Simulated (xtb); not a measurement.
# C2H7InZn (SMILES [CH3][Zn][CH2][InH2]): GFN1-xTB

Aim: a structure relaxation of C2H7InZn. 

Program for the calculation: xtb 6.7.1 later snapshot.

5 further runs of the same task are left out: 5 set aside as unsound or not needed.

## Step 1: The molecule

C2H7InZn: 11 atoms, total charge 0, spin state singlet. As SMILES, `[CH3][Zn][CH2][InH2]`. All atoms were displaced at random from a relaxed shape. The run starts from this shape.

Bond lengths: C1–Zn2 1.883 Å, Zn2–C3 2.039 Å, C3–In4 2.190 Å, C1–H5 1.180 Å, C1–H6 1.064 Å, C1–H7 1.146 Å, C3–H8 0.944 Å, C3–H9 1.168 Å, In4–H10 1.830 Å, In4–H11 1.808 Å. Some angles: C1–Zn2–C3 174.3°, Zn2–C3–In4 112.5°, Zn2–C1–H5 114.5°, Zn2–C1–H6 117.2°, Zn2–C1–H7 117.8°, Zn2–C3–H8 116.3°, Zn2–C3–H9 107.7°, In4–C3–H8 105.3°, In4–C3–H9 98.5°, C3–In4–H10 120.9°.

## Step 2: A structure relaxation at GFN1-xTB

start.xyz

```xyz
11

C     -0.81070     2.46865    -0.06752
Zn     0.19086     0.88887    -0.28621
C      1.11650    -0.89633    -0.62304
In     0.19369    -2.54015     0.49095
H     -1.10682     2.70993     1.04846
H     -0.36407     3.37750    -0.39325
H     -1.83974     2.52375    -0.56990
H      1.14629    -1.18869    -1.52006
H      2.14623    -0.87155    -0.07226
H     -1.20074    -2.23346     1.63608
H      0.67488    -4.27431     0.66640
```

The run is started by

```bash
$ xtb start.xyz --opt tight --gfn 1 --chrg 0 > out.txt
```

The program printed:

```text
* xtb version 6.7.1
[...]
          :  # basis functions                  36          :
[...]
          :  # electrons                        20          :
[...]
          :  Hamiltonian                  GFN1-xTB          :
[...]
          :  net charge                          0          :
          :  unpaired electrons                  0          :
[...]
   *** convergence criteria satisfied after 10 iterations ***
[...]
   *** GEOMETRY OPTIMIZATION CONVERGED AFTER 41 ITERATIONS ***
[...]
   *** convergence criteria satisfied after 3 iterations ***
[...]
         ::                     SUMMARY                     ::
         :::::::::::::::::::::::::::::::::::::::::::::::::::::
         :: total energy             -10.233312814774 Eh    ::
         :: gradient norm              0.000258897986 Eh/a0 ::
         :: HOMO-LUMO gap              3.850070992568 eV    ::
         ::.................................................::
         :: SCC energy               -10.331039223769 Eh    ::
         :: -> electrostatic           0.011171737529 Eh    ::
         :: repulsion energy           0.100648783017 Eh    ::
         :: dispersion energy         -0.002922374022 Eh    ::
         :: halogen bond corr.         0.000000000000 Eh    ::
         :: add. restraining           0.000000000000 Eh    ::
         :: total charge               0.000000000000 e     ::
         :::::::::::::::::::::::::::::::::::::::::::::::::::::
[...]
        10        2.0000           -0.3601812              -9.8010 (HOMO)
        11                         -0.2186937              -5.9510 (LUMO)
[...]
     #   Z sym  total        # sym  WBO       # sym  WBO       # sym  WBO
 ---------------------------------------------------------------------------
     1   6      3.911 --     6      0.965     5      0.961     7      0.961
                             2      0.754     3      0.267
     2  30      1.787 --     1      0.754     3      0.752
     3   6      3.930 --     8      0.935     9      0.935     4      0.768
                             2      0.752     1      0.267    10      0.132
                            11      0.132
     4  49      2.375 --     3      0.768    10      0.741    11      0.741
     5   1      1.005 --     1      0.961
     6   1      1.003 --     1      0.965
     7   1      1.005 --     1      0.961
     8   1      1.002 --     3      0.935
     9   1      1.002 --     3      0.935
    10   1      0.996 --     4      0.741     3      0.132    11      0.114
[...]
          | TOTAL ENERGY              -10.233312814774 Eh   |
          | GRADIENT NORM               0.000258897986 Eh/α |
          | HOMO-LUMO GAP               3.850070992568 eV   |
           -------------------------------------------------
[...]
```

Standard error:

```text
normal termination of xtb
```

It also wrote xtbopt.xyz:

```text
11
 energy: -10.233312814774 gnorm: 0.000258897986 xtb: 6.7.1
C           -0.96784842375762        2.58645012063740       -0.27276471210991
Zn           0.19714136982558        0.87407206991564       -0.24697053367284
C            1.23526708317990       -0.92441070944616       -0.15086319064122
In           0.14361782615024       -2.67558690397683        0.62670736005737
H           -1.21301096784860        2.90095404751375        0.74399844294569
H           -0.48319739005211        3.42893578435471       -0.76772141104776
H           -1.90952274215123        2.39887749329886       -0.79280694676587
H            1.59389263093202       -1.12510000760726       -1.16757902210857
H            2.12319561010573       -0.73082264331378        0.46290088782897
H            0.16154404466880       -3.05135294129848        2.31889564630548
H           -0.73469904104924       -3.71780631004738       -0.44414652077056
```

It took 0.28 s on 1 thread of Arm Neoverse V1, shared host.

The path in brief:

```tsv
step	energy from the first frame kept (eV)
0	0.0000
2	-1.0090
4	-1.0476
6	-1.0548
8	-1.0567
10	-1.0576
12	-1.0608
14	-1.0690
16	-1.0828
18	-1.0959
20	-1.0879
22	-1.1145
24	-1.1182
26	-1.1238
28	-1.1292
30	-1.1315
32	-1.1258
34	-1.1331
36	-1.1334
38	-1.1336
40	-1.1337
```

After the run. Bond lengths: C1–Zn2 2.071 Å, Zn2–C3 2.079 Å, C3–In4 2.205 Å, C1–H5 1.092 Å, C1–H6 1.091 Å, C1–H7 1.092 Å, C3–H8 1.097 Å, C3–H9 1.097 Å, In4–H10 1.734 Å, In4–H11 1.733 Å. Some angles: C1–Zn2–C3 175.3°, Zn2–C3–In4 117.1°, Zn2–C1–H5 110.7°, Zn2–C1–H6 113.2°, Zn2–C1–H7 110.4°, Zn2–C3–H8 106.2°, Zn2–C3–H9 106.1°, In4–C3–H8 110.1°, In4–C3–H9 110.1°, C3–In4–H10 120.7°.

## Step 3: What came out

Level: GFN1-xTB.

```
               quantity         value
total energy at the end  -10.23331 Eh
          dipole moment        0.69 D
            HOMO energy      -9.80 eV
            LUMO energy      -5.95 eV
          HOMO–LUMO gap       3.85 eV
      dispersion energy  -7.67 kJ/mol
```

What this shows: At the final geometry: Bond lengths: C1–Zn2 2.071 Å, Zn2–C3 2.079 Å, C3–In4 2.205 Å, C1–H5 1.092 Å, C1–H6 1.091 Å, C1–H7 1.092 Å, C3–H8 1.097 Å, C3–H9 1.097 Å, In4–H10 1.734 Å, In4–H11 1.733 Å. Some angles: C1–Zn2–C3 175.3°, Zn2–C3–In4 117.1°, Zn2–C1–H5 110.7°, Zn2–C1–H6 113.2°, Zn2–C1–H7 110.4°, Zn2–C3–H8 106.2°, Zn2–C3–H9 106.1°, In4–C3–H8 110.1°, In4–C3–H9 110.1°, C3–In4–H10 120.7°. The optimisation took 41 steps and changed the energy by -1.134 eV. Mulliken charges run from -0.31 on C3 to +0.34 on In4.
